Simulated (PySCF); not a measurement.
# CH₆B₂FN: core binding energies at several levels of theory

Aim: compute the core binding energies of CH₆B₂FN (`BNCBF`) at several levels, and see how far they spread and what each costs.

Programs: PySCF 2.14.0, with density-fitted response routines of our own. Each step states its level of theory. These are calculated values for one molecule in the gas phase, unless marked as measured. Atoms are numbered from 0 throughout.

**1. The molecule as given**

11 atoms, charge 0, multiplicity 1; geometry from: GFN2-xTB. The atoms were then displaced at random by about 0.01 Å, so the start is not that level's minimum.

Bonds of the start (Å): B0–N1 1.34, N1–C2 1.45, C2–B3 1.63, B3–F4 1.30, B0–H5 1.20, B0–H6 1.18, N1–H7 1.01, C2–H8 1.07, C2–H9 1.10, B3–H10 1.13.

**2. Optimising the geometry at PBE0-D3(BJ)/def2-SVP**

What the job is given:

```
{"job": {"xc": "PBE0", "basis": "def2-SVP", "d3": "d3bj", "grid": 1, "shake": 0.01, "kind": "geom"}, "charge": 0, "multiplicity": 1}
B     -1.862440     0.276000     0.365960
N     -0.616940    -0.209860     0.485880
C      0.374550    -0.334070    -0.563640
B      1.875040     0.180570    -0.173160
F      2.098120     0.506560     1.064170
H     -2.255900     0.665700    -0.694810
H     -2.557850     0.350330     1.311320
H     -0.241550    -0.493480     1.382280
H      0.021610     0.185610    -1.428030
H      0.479710    -1.393270    -0.843620
H      2.723770     0.240070    -0.922010
```

The run is started by

```bash
OMP_NUM_THREADS=1 python probes_run.py task.json out
```

One launch serves the whole session: the jobs run in the order shown.

The program printed:

```text
step   0  E = -245.61510003  max force = 0.061981
step   1  E = -245.62339736  max force = 0.012222
step   2  E = -245.62405677  max force = 0.002519
step   3  E = -245.62412986  max force = 0.001624
step   4  E = -245.62417146  max force = 0.002063
step   5  E = -245.62419832  max force = 0.000723
step   6  E = -245.62421051  max force = 0.000985
step   7  E = -245.62421597  max force = 0.001388
step   8  E = -245.62423961  max force = 0.000722
step   9  E = -245.62426762  max force = 0.000428
step  10  E = -245.62428534  max force = 0.000374
step  11  E = -245.62430194  max force = 0.000304
step  12  E = -245.62431148  max force = 0.000502
step  13  E = -245.62429912  max force = 0.000884
step  14  E = -245.62430705  max force = 0.000335
step  15  E = -245.62430159  max force = 0.000212
step  16  E = -245.62430704  max force = 0.000261
optimisation converged
```

Wall time 51 s (1 thread of Arm Neoverse V1, shared host); peak memory 0.41 GiB.

The steps of the relaxation:

| step | energy from step 0 (eV) | largest force component (eV/Å) |
| --- | --- | --- |
| 0 | 0.0000 | 3.1872 |
| 1 | -0.2258 | 0.6285 |
| 2 | -0.2437 | 0.1295 |
| 3 | -0.2457 | 0.0835 |
| 4 | -0.2468 | 0.1061 |
| 5 | -0.2476 | 0.0372 |
| 6 | -0.2479 | 0.0507 |
| 7 | -0.2481 | 0.0714 |
| 8 | -0.2487 | 0.0371 |
| 9 | -0.2495 | 0.0220 |
| 10 | -0.2499 | 0.0192 |
| 11 | -0.2504 | 0.0156 |
| 12 | -0.2507 | 0.0258 |
| 13 | -0.2503 | 0.0455 |
| 14 | -0.2505 | 0.0172 |
| 15 | -0.2504 | 0.0109 |
| 16 | -0.2505 | 0.0134 |

Close pairs (by a distance rule), those that changed most:

```csv
bond,before (Å),after (Å),change (Å)
B3–H10,1.133,1.211,+0.078
C2–B3,1.634,1.564,-0.069
B0–N1,1.342,1.388,+0.046
C2–H8,1.069,1.104,+0.036
B0–H6,1.176,1.209,+0.033
B3–F4,1.299,1.323,+0.024
B0–H5,1.197,1.211,+0.015
C2–H9,1.101,1.113,+0.012
```

The final coordinates are the input of the step that follows.

| at the end point | value |
| --- | --- |
| point group (found at 0.08 Å tolerance) | C1 |
| rotational constants (GHz, main isotopes) | 12.012, 2.841, 2.448 |
| dipole moment (D) | 1.92 |

**3. X-ray photoelectron lines: SCAN, X2C**

What the job is given:

```
{"job": {"kind": "xps"}, "charge": 0, "multiplicity": 1}
B     -1.927809    -0.031761     0.208394
N     -0.595058    -0.335630     0.448834
C      0.499382    -0.276446    -0.491509
B      1.776387     0.493739    -0.018643
F      1.842470     0.952656     1.220131
H     -2.261652     0.298852    -0.908187
H     -2.716524    -0.104998     1.122063
H     -0.313105    -0.583093     1.391444
H      0.151222     0.176947    -1.436424
H      0.843465    -1.289173    -0.797631
H      2.739949     0.664569    -0.731986
```

Method: delta-SCF UKS SCAN, pcX-2 on the ionised atom, pcseg-1 elsewhere, spin-free X2C.

The program printed:

```text
ground state, core basis on atom 0 (B), 131 functions
  cycle   1  E = -246.03251263  |g| = 5.12e-01
  cycle   2  E = -245.96629159  |g| = 8.20e-01
  cycle   3  E = -246.08631462  |g| = 1.31e-01
  cycle   4  E = -246.08997321  |g| = 2.36e-02
  cycle   5  E = -246.09011022  |g| = 6.57e-03
  cycle   6  E = -246.09011843  |g| = 4.13e-03
  cycle   7  E = -246.09012157  |g| = 1.24e-03
  cycle   8  E = -246.09012179  |g| = 3.81e-04
  E(ground) = -246.09306883 Eh
hole in B 1s of atom 0
  cycle   1  E = -238.50337128  |g| = 1.16e+00
  cycle   2  E = -236.79059950  |g| = 1.80e+00
  cycle   3  E = -238.76195135  |g| = 5.11e-01
  cycle   4  E = -238.89055633  |g| = 2.11e-01
  cycle   5  E = -238.89757740  |g| = 1.72e-01
  cycle   6  E = -238.90991943  |g| = 5.13e-02
  cycle   7  E = -238.91148249  |g| = 2.51e-02
  cycle   8  E = -238.91197776  |g| = 1.33e-02
  cycle   9  E = -238.91235378  |g| = 1.10e-02
  cycle  10  E = -238.91271134  |g| = 6.76e-03
  cycle  11  E = -238.91287805  |g| = 3.51e-03
  cycle  12  E = -238.91292340  |g| = 1.60e-03
  cycle  13  E = -238.91292550  |g| = 4.49e-04
  E(ion) = -238.91560424 Eh   <S^2> = 0.9275   hole on atom = 1.000   binding energy = 195.309 eV
ground state, core basis on atom 1 (N), 131 functions
  cycle   1  E = -246.10870827  |g| = 7.21e-02
  cycle   2  E = -246.10870763  |g| = 1.03e-02
  cycle   3  E = -246.10869093  |g| = 1.36e-02
  cycle   4  E = -246.10873010  |g| = 1.88e-03
  cycle   5  E = -246.10873073  |g| = 4.00e-04
  E(ground) = -246.10926733 Eh
hole in N 1s of atom 1
  cycle   1  E = -230.50796104  |g| = 1.87e+00
  cycle   2  E = -229.85683941  |g| = 2.09e+00
  cycle   3  E = -231.16571045  |g| = 3.74e-01
  cycle   4  E = -231.20977316  |g| = 8.38e-02
  cycle   5  E = -231.21162609  |g| = 5.08e-02
  cycle   6  E = -231.21247341  |g| = 1.48e-02
  cycle   7  E = -231.21254821  |g| = 4.64e-03
  cycle   8  E = -231.21255787  |g| = 1.36e-03
  cycle   9  E = -231.21255910  |g| = 4.90e-04
  E(ion) = -231.21149771 Eh   <S^2> = 0.7654   hole on atom = 1.000   binding energy = 405.389 eV
ground state, core basis on atom 2 (C), 131 functions
  cycle   1  E = -246.09672038  |g| = 5.65e-02
  cycle   2  E = -246.09671278  |g| = 1.26e-02
  cycle   3  E = -246.09669713  |g| = 1.50e-02
  cycle   4  E = -246.09674986  |g| = 1.50e-03
  cycle   5  E = -246.09674987  |g| = 2.85e-04
  E(ground) = -246.09889646 Eh
hole in C 1s of atom 2
  cycle   1  E = -234.82203680  |g| = 1.51e+00
  cycle   2  E = -233.85905809  |g| = 2.00e+00
  cycle   3  E = -235.30039558  |g| = 4.25e-01
  cycle   4  E = -235.34227962  |g| = 3.16e-01
  cycle   5  E = -235.37831837  |g| = 7.35e-02
  cycle   6  E = -235.37993743  |g| = 2.99e-02
  cycle   7  E = -235.38027537  |g| = 1.09e-02
  cycle   8  E = -235.38032632  |g| = 3.96e-03
  cycle   9  E = -235.38033794  |g| = 1.36e-03
  cycle  10  E = -235.38034071  |g| = 4.97e-04
  E(ion) = -235.38054629 Eh   <S^2> = 0.7689   hole on atom = 1.000   binding energy = 291.661 eV
ground state, core basis on atom 3 (B), 131 functions
  cycle   1  E = -246.09222097  |g| = 5.20e-02
  cycle   2  E = -246.09207495  |g| = 4.24e-02
  cycle   3  E = -246.09230574  |g| = 2.50e-02
  cycle   4  E = -246.09240318  |g| = 4.94e-03
  cycle   5  E = -246.09240924  |g| = 5.21e-04
  cycle   6  E = -246.09240829  |g| = 1.70e-04
  E(ground) = -246.09623196 Eh
hole in B 1s of atom 3
  cycle   1  E = -238.42168853  |g| = 1.15e+00
  cycle   2  E = -236.25974706  |g| = 1.97e+00
  cycle   3  E = -238.61722945  |g| = 5.08e-01
  cycle   4  E = -238.79574159  |g| = 1.74e-01
  cycle   5  E = -238.77082293  |g| = 2.70e-01
  cycle   6  E = -238.81005973  |g| = 8.43e-02
  cycle   7  E = -238.81332592  |g| = 4.72e-02
  cycle   8  E = -238.81419676  |g| = 2.31e-02
  cycle   9  E = -238.81414670  |g| = 2.64e-02
  cycle  10  E = -238.81450997  |g| = 1.34e-02
  cycle  11  E = -238.81462820  |g| = 3.28e-03
  cycle  12  E = -238.81463697  |g| = 8.63e-04
  cycle  13  E = -238.81463693  |g| = 2.53e-04
  E(ion) = -238.81936184 Eh   <S^2> = 0.9725   hole on atom = 1.000   binding energy = 198.014 eV
ground state, core basis on atom 4 (F), 131 functions
  cycle   1  E = -246.13997676  |g| = 1.24e-01
  cycle   2  E = -246.13907655  |g| = 9.75e-02
  cycle   3  E = -246.13971654  |g| = 6.82e-02
  cycle   4  E = -246.14032791  |g| = 2.31e-03
  cycle   5  E = -246.14032884  |g| = 6.53e-04
  cycle   6  E = -246.14032959  |g| = 2.26e-04
  E(ground) = -246.14516652 Eh
hole in F 1s of atom 4
  cycle   1  E = -219.76375344  |g| = 2.58e+00
  cycle   2  E = -219.30595924  |g| = 2.21e+00
  cycle   3  E = -220.49354673  |g| = 4.85e-01
  cycle   4  E = -220.60142221  |g| = 2.60e-01
  cycle   5  E = -220.64485832  |g| = 5.30e-02
  cycle   6  E = -220.64602725  |g| = 2.91e-02
  cycle   7  E = -220.64640045  |g| = 5.78e-03
  cycle   8  E = -220.64641670  |g| = 1.92e-03
  cycle   9  E = -220.64641821  |g| = 5.67e-04
  cycle  10  E = -220.64641858  |g| = 2.17e-04
  E(ion) = -220.65863726 Eh   <S^2> = 0.7564   hole on atom = 1.000   binding energy = 693.524 eV
```

It took 26 s on 1 thread of Arm Neoverse V1, shared host; peak memory 0.48 GiB.

The holes in one table. −ε is the ground-state orbital energy:

```csv
hole,stands for,environment,ΔSCF (eV),−ε (eV),⟨S²⟩
B1s on B0,B0,"boron bonded to N, 2 H",195.31 (doubtful),179.5,0.928
N1s on N1,N1,"nitrogen bonded to C, B, H",405.39,386.4,0.765
C1s on C2,C2,sp3 CH2 bonded to B and N,291.66,274.5,0.769
B1s on B3,B3,"boron bonded to C, F, H",198.01 (doubtful),181.8,0.972
F1s on F4,F4,fluorine bonded to B,693.52,667.3,0.756
```

Doubtful: the ion did not converge, its hole moved, or its ⟨S²⟩ is well above 0.75.

**4. X-ray photoelectron lines: B3LYP, X2C**

Settings changed since step 3:

```diff
@@ -1,2 +1,2 @@
-{"job": {"kind": "xps"}, "charge": 0, "multiplicity": 1}
+{"job": {"kind": "xps", "xc": "B3LYP"}, "charge": 0, "multiplicity": 1}
 B     -1.927809    -0.031761     0.208394
```

Method: delta-SCF UKS B3LYP, pcX-2 on the ionised atom, pcseg-1 elsewhere, spin-free X2C.

The program printed:

```text
ground state, core basis on atom 0 (B), 131 functions
  cycle   1  E = -246.16161633  |g| = 4.71e-01
  cycle   2  E = -246.12294009  |g| = 6.98e-01
  cycle   3  E = -246.20713887  |g| = 8.28e-02
  cycle   4  E = -246.20857469  |g| = 2.04e-02
  cycle   5  E = -246.20868032  |g| = 3.92e-03
  cycle   6  E = -246.20868371  |g| = 1.45e-03
  cycle   7  E = -246.20868296  |g| = 1.74e-04
  E(ground) = -246.20822374 Eh
hole in B 1s of atom 0
  cycle   1  E = -238.60630241  |g| = 1.16e+00
  cycle   2  E = -237.33503395  |g| = 1.70e+00
  cycle   3  E = -238.91371023  |g| = 4.10e-01
  cycle   4  E = -239.00995407  |g| = 1.27e-01
  cycle   5  E = -239.01592404  |g| = 6.55e-02
  cycle   6  E = -239.01761765  |g| = 3.06e-02
  cycle   7  E = -239.01805067  |g| = 7.20e-03
  cycle   8  E = -239.01812596  |g| = 5.27e-03
  cycle   9  E = -239.01818430  |g| = 3.39e-03
  cycle  10  E = -239.01823205  |g| = 1.95e-03
  cycle  11  E = -239.01824938  |g| = 3.64e-04
  E(ion) = -239.01788324 Eh   <S^2> = 0.7914   hole on atom = 1.000   binding energy = 195.659 eV
ground state, core basis on atom 1 (N), 131 functions
  cycle   1  E = -246.22343364  |g| = 5.43e-02
  cycle   2  E = -246.22334122  |g| = 2.97e-02
  cycle   3  E = -246.22337748  |g| = 2.70e-02
  cycle   4  E = -246.22352332  |g| = 2.54e-03
  cycle   5  E = -246.22352569  |g| = 1.90e-04
  E(ground) = -246.22342116 Eh
hole in N 1s of atom 1
  cycle   1  E = -230.63303934  |g| = 1.88e+00
  cycle   2  E = -230.11818762  |g| = 2.03e+00
  cycle   3  E = -231.30102529  |g| = 2.92e-01
  cycle   4  E = -231.32851765  |g| = 5.17e-02
  cycle   5  E = -231.32944827  |g| = 1.62e-02
  cycle   6  E = -231.32953345  |g| = 6.43e-03
  cycle   7  E = -231.32954890  |g| = 1.61e-03
  cycle   8  E = -231.32955014  |g| = 6.52e-04
  cycle   9  E = -231.32955068  |g| = 2.33e-04
  E(ion) = -231.32948939 Eh   <S^2> = 0.7590   hole on atom = 1.000   binding energy = 405.285 eV
ground state, core basis on atom 2 (C), 131 functions
  cycle   1  E = -246.21283928  |g| = 4.51e-02
  cycle   2  E = -246.21274250  |g| = 3.00e-02
  cycle   3  E = -246.21284756  |g| = 1.98e-02
  cycle   4  E = -246.21292585  |g| = 3.61e-03
  cycle   5  E = -246.21292815  |g| = 2.27e-04
  E(ground) = -246.21274915 Eh
hole in C 1s of atom 2
  cycle   1  E = -234.94205709  |g| = 1.51e+00
  cycle   2  E = -234.29969151  |g| = 1.83e+00
  cycle   3  E = -235.45192341  |g| = 3.13e-01
  cycle   4  E = -235.48140196  |g| = 1.80e-01
  cycle   5  E = -235.49226632  |g| = 4.22e-02
  cycle   6  E = -235.49289088  |g| = 8.62e-03
  cycle   7  E = -235.49292622  |g| = 3.42e-03
  cycle   8  E = -235.49293205  |g| = 1.33e-03
  cycle   9  E = -235.49293306  |g| = 3.79e-04
  E(ion) = -235.49271083 Eh   <S^2> = 0.7596   hole on atom = 1.000   binding energy = 291.707 eV
ground state, core basis on atom 3 (B), 131 functions
  cycle   1  E = -246.21108206  |g| = 3.55e-02
  cycle   2  E = -246.21108047  |g| = 1.94e-02
  cycle   3  E = -246.21111943  |g| = 1.37e-02
  cycle   4  E = -246.21115056  |g| = 2.71e-03
  cycle   5  E = -246.21115265  |g| = 4.02e-04
  E(ground) = -246.21102207 Eh
hole in B 1s of atom 3
  cycle   1  E = -238.52614843  |g| = 1.16e+00
  cycle   2  E = -236.56278135  |g| = 1.87e+00
  cycle   3  E = -238.73649259  |g| = 4.99e-01
  cycle   4  E = -238.90184326  |g| = 1.57e-01
  cycle   5  E = -238.91087262  |g| = 1.18e-01
  cycle   6  E = -238.91712745  |g| = 3.51e-02
  cycle   7  E = -238.91773647  |g| = 1.53e-02
  cycle   8  E = -238.91787782  |g| = 7.81e-03
  cycle   9  E = -238.91795368  |g| = 4.96e-03
  cycle  10  E = -238.91801317  |g| = 2.98e-03
  cycle  11  E = -238.91804437  |g| = 1.46e-03
  cycle  12  E = -238.91804879  |g| = 2.82e-04
  E(ion) = -238.91788936 Eh   <S^2> = 0.8250   hole on atom = 1.000   binding energy = 198.456 eV
ground state, core basis on atom 4 (F), 131 functions
  cycle   1  E = -246.26320795  |g| = 8.45e-02
  cycle   2  E = -246.26299625  |g| = 5.29e-02
  cycle   3  E = -246.26316516  |g| = 3.96e-02
  cycle   4  E = -246.26337698  |g| = 2.39e-03
  cycle   5  E = -246.26337918  |g| = 3.00e-04
  E(ground) = -246.26285588 Eh
hole in F 1s of atom 4
  cycle   1  E = -219.89653025  |g| = 2.60e+00
  cycle   2  E = -219.97370970  |g| = 2.05e+00
  cycle   3  E = -220.77139350  |g| = 2.43e-01
  cycle   4  E = -220.78212175  |g| = 9.83e-02
  cycle   5  E = -220.78728529  |g| = 1.60e-02
  cycle   6  E = -220.78737368  |g| = 8.71e-03
  cycle   7  E = -220.78740759  |g| = 1.40e-03
  cycle   8  E = -220.78740810  |g| = 4.66e-04
  E(ion) = -220.78705294 Eh   <S^2> = 0.7543   hole on atom = 1.000   binding energy = 693.232 eV
```

Run time: 26 s. Hardware: 1 thread of Arm Neoverse V1, shared host; peak memory 0.5 GiB.

Binding energies by hole, beside the orbital energy of the ground state; the difference holds orbital relaxation and, for a density functional, its self-interaction error:

| hole | stands for | environment | ΔSCF (eV) | −ε (eV) | ⟨S²⟩ |
| --- | --- | --- | --- | --- | --- |
| B1s on B0 | B0 | boron bonded to N, 2 H | 195.66 | 183.2 | 0.791 |
| N1s on N1 | N1 | nitrogen bonded to C, B, H | 405.28 | 390.1 | 0.759 |
| C1s on C2 | C2 | sp3 CH2 bonded to B and N | 291.71 | 277.8 | 0.760 |
| B1s on B3 | B3 | boron bonded to C, F, H | 198.46 | 185.4 | 0.825 |
| F1s on F4 | F4 | fluorine bonded to B | 693.23 | 672.8 | 0.754 |

**5. Core holes by ΔSCF: PBE0, X2C**

Settings changed since step 4:

```diff
@@ -1,2 +1,2 @@
-{"job": {"kind": "xps", "xc": "B3LYP"}, "charge": 0, "multiplicity": 1}
+{"job": {"kind": "xps", "xc": "PBE0"}, "charge": 0, "multiplicity": 1}
 B     -1.927809    -0.031761     0.208394
```

Level: delta-SCF UKS PBE0, pcX-2 on the ionised atom, pcseg-1 elsewhere, spin-free X2C.

The program printed:

```text
ground state, core basis on atom 0 (B), 131 functions
  cycle   1  E = -245.86659391  |g| = 4.26e-01
  cycle   2  E = -245.84697999  |g| = 5.80e-01
  cycle   3  E = -245.90436473  |g| = 6.79e-02
  cycle   4  E = -245.90528135  |g| = 1.76e-02
  cycle   5  E = -245.90536054  |g| = 2.84e-03
  cycle   6  E = -245.90536361  |g| = 1.09e-03
  cycle   7  E = -245.90536298  |g| = 2.28e-04
  E(ground) = -245.90490838 Eh
hole in B 1s of atom 0
  cycle   1  E = -238.32899694  |g| = 1.16e+00
  cycle   2  E = -237.34114382  |g| = 1.57e+00
  cycle   3  E = -238.64279283  |g| = 3.93e-01
  cycle   4  E = -238.72951206  |g| = 1.44e-01
  cycle   5  E = -238.73699898  |g| = 8.02e-02
  cycle   6  E = -238.73981190  |g| = 3.09e-02
  cycle   7  E = -238.74034711  |g| = 8.43e-03
  cycle   8  E = -238.74053019  |g| = 6.06e-03
  cycle   9  E = -238.74072006  |g| = 4.11e-03
  cycle  10  E = -238.74082644  |g| = 2.63e-03
  cycle  11  E = -238.74083697  |g| = 4.45e-04
  E(ion) = -238.74046756 Eh   <S^2> = 0.8299   hole on atom = 1.000   binding energy = 194.954 eV
ground state, core basis on atom 1 (N), 131 functions
  cycle   1  E = -245.92145323  |g| = 7.33e-02
  cycle   2  E = -245.92138561  |g| = 2.60e-02
  cycle   3  E = -245.92133201  |g| = 3.08e-02
  cycle   4  E = -245.92152663  |g| = 1.29e-03
  cycle   5  E = -245.92152585  |g| = 1.28e-04
  E(ground) = -245.92140593 Eh
hole in N 1s of atom 1
  cycle   1  E = -230.34533307  |g| = 1.87e+00
  cycle   2  E = -229.96133493  |g| = 1.92e+00
  cycle   3  E = -231.01750488  |g| = 2.76e-01
  cycle   4  E = -231.04261805  |g| = 4.51e-02
  cycle   5  E = -231.04336932  |g| = 1.01e-02
  cycle   6  E = -231.04340613  |g| = 5.25e-03
  cycle   7  E = -231.04341636  |g| = 1.69e-03
  cycle   8  E = -231.04341827  |g| = 6.22e-04
  cycle   9  E = -231.04341900  |g| = 2.35e-04
  E(ion) = -231.04332341 Eh   <S^2> = 0.7611   hole on atom = 1.000   binding energy = 404.853 eV
ground state, core basis on atom 2 (C), 131 functions
  cycle   1  E = -245.91058417  |g| = 6.16e-02
  cycle   2  E = -245.91045951  |g| = 3.41e-02
  cycle   3  E = -245.91055113  |g| = 2.66e-02
  cycle   4  E = -245.91069862  |g| = 2.89e-03
  cycle   5  E = -245.91070224  |g| = 1.60e-04
  E(ground) = -245.91048731 Eh
hole in C 1s of atom 2
  cycle   1  E = -234.66047526  |g| = 1.51e+00
  cycle   2  E = -234.19102478  |g| = 1.68e+00
  cycle   3  E = -235.17414759  |g| = 2.95e-01
  cycle   4  E = -235.20274888  |g| = 1.47e-01
  cycle   5  E = -235.20981965  |g| = 3.57e-02
  cycle   6  E = -235.21027034  |g| = 6.45e-03
  cycle   7  E = -235.21029371  |g| = 2.62e-03
  cycle   8  E = -235.21029784  |g| = 1.44e-03
  cycle   9  E = -235.21029950  |g| = 3.98e-04
  E(ion) = -235.21003495 Eh   <S^2> = 0.7626   hole on atom = 1.000   binding energy = 291.174 eV
ground state, core basis on atom 3 (B), 131 functions
  cycle   1  E = -245.90828684  |g| = 4.77e-02
  cycle   2  E = -245.90828703  |g| = 1.92e-02
  cycle   3  E = -245.90831594  |g| = 1.57e-02
  cycle   4  E = -245.90836313  |g| = 2.71e-03
  cycle   5  E = -245.90836471  |g| = 3.46e-04
  E(ground) = -245.90821170 Eh
hole in B 1s of atom 3
  cycle   1  E = -238.24956741  |g| = 1.16e+00
  cycle   2  E = -236.41981315  |g| = 1.77e+00
  cycle   3  E = -238.45513054  |g| = 5.05e-01
  cycle   4  E = -238.62290619  |g| = 1.57e-01
  cycle   5  E = -238.63409221  |g| = 1.04e-01
  cycle   6  E = -238.63923251  |g| = 3.03e-02
  cycle   7  E = -238.63975042  |g| = 1.51e-02
  cycle   8  E = -238.63992374  |g| = 8.63e-03
  cycle   9  E = -238.64003426  |g| = 5.88e-03
  cycle  10  E = -238.64014177  |g| = 3.39e-03
  cycle  11  E = -238.64017743  |g| = 1.56e-03
  cycle  12  E = -238.64018080  |g| = 3.16e-04
  E(ion) = -238.64000352 Eh   <S^2> = 0.8471   hole on atom = 1.000   binding energy = 197.778 eV
ground state, core basis on atom 4 (F), 131 functions
  cycle   1  E = -245.96126498  |g| = 1.11e-01
  cycle   2  E = -245.96113020  |g| = 4.52e-02
  cycle   3  E = -245.96111551  |g| = 4.66e-02
  cycle   4  E = -245.96141107  |g| = 1.59e-03
  cycle   5  E = -245.96141195  |g| = 2.43e-04
  E(ground) = -245.96094672 Eh
hole in F 1s of atom 4
  cycle   1  E = -219.61437004  |g| = 2.60e+00
  cycle   2  E = -219.78783452  |g| = 1.94e+00
  cycle   3  E = -220.49672954  |g| = 2.16e-01
  cycle   4  E = -220.50564872  |g| = 7.37e-02
  cycle   5  E = -220.50845498  |g| = 1.17e-02
  cycle   6  E = -220.50850878  |g| = 4.96e-03
  cycle   7  E = -220.50851978  |g| = 1.30e-03
  cycle   8  E = -220.50852014  |g| = 3.91e-04
  E(ion) = -220.50823010 Eh   <S^2> = 0.7549   hole on atom = 1.000   binding energy = 692.604 eV
```

Wall time 26 s (1 thread of Arm Neoverse V1, shared host); peak memory 0.49 GiB.

Binding energies by hole, beside the orbital energy of the ground state; the difference holds orbital relaxation and, for a density functional, its self-interaction error:

```
     hole  stands for                 environment  ΔSCF (eV)  −ε (eV)   ⟨S²⟩
B1s on B0          B0      boron bonded to N, 2 H     194.95    184.1  0.830
N1s on N1          N1  nitrogen bonded to C, B, H     404.85    392.0  0.761
C1s on C2          C2   sp3 CH2 bonded to B and N     291.17    279.2  0.763
B1s on B3          B3     boron bonded to C, F, H     197.78    186.3  0.847
F1s on F4          F4        fluorine bonded to B     692.60    675.2  0.755
```

[end of part 1 of 3]
